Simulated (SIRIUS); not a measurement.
A run of SIRIUS 7.10.0 is set up as follows.

The input sirius.json:

```json
{
  "control": {
    "processing_unit": "cpu",
    "verbosity": 2,
    "num_bands_to_print": 20,
    "print_forces": true,
    "print_stress": true
  },
  "parameters": {
    "electronic_structure_method": "pseudopotential",
    "xc_functionals": ["XC_GGA_X_PBE", "XC_GGA_C_PBE"],
    "gk_cutoff": 8.2,
    "pw_cutoff": 16.4,
    "ngridk": [8, 8, 4],
    "shiftk": [0, 0, 0],
    "smearing": "fermi_dirac",
    "smearing_width": 0.0018374661,
    "num_bands": 20,
    "num_mag_dims": 0,
    "num_dft_iter": 100,
    "energy_tol": 1e-08,
    "density_tol": 1e-06
  },
  "iterative_solver": {
    "type": "davidson",
    "min_tolerance": 1e-09,
    "tolerance_scale": [0.1, 0.25]
  },
  "mixer": {
    "type": "anderson",
    "beta": 0.7,
    "max_history": 8
  },
  "settings": {
    "tol_ne": 1e-10,
    "pseudo_grid_cutoff": 6.5
  },
  "unit_cell": {
    "lattice_vectors": [
      [6.890867416187, 0.0, 0.0],
      [-3.445443156724, 5.967679512523, 0.0],
      [0.0, 0.0, 12.626205101687]
    ],
    "atom_coordinate_units": "lattice",
    "atom_types": ["Zr", "S"],
    "atom_files": {
      "Zr": "Zr.json",
      "S": "S.json"
    },
    "atoms": {
      "Zr": [
        [0.0, 0.0, 0.5]
      ],
      "S": [
        [0.0, 0.0, 0.15099],
        [0.0, 0.0, 0.84901]
      ]
    }
  }
}
```

Potentials or basis: PseudoDojo 0.4.1 PBE standard (scalar relativistic).

Launch:

```bash
$ upf_to_json Zr.upf
$ upf_to_json S.upf
$ OMP_NUM_THREADS=1 sirius.scf --input=sirius.json --output=out.json --task=0
```

What does it give for the band gap on the k mesh?

None (metal or under the smearing width).

Predict the pressure.

0.6 GPa.

What does it give for the largest force?

0.285 eV/Å.

Stress tensor (GPa, compression positive):
```
-0.13  0.00  0.00
 0.00 -0.13  0.00
 0.00  0.00  1.99
```

Time and hardware: a run of the PBE single point behind this (3 atoms in its input) took 4.9 min (wall time) on one thread of Arm Neoverse V1. The host was shared with other jobs.
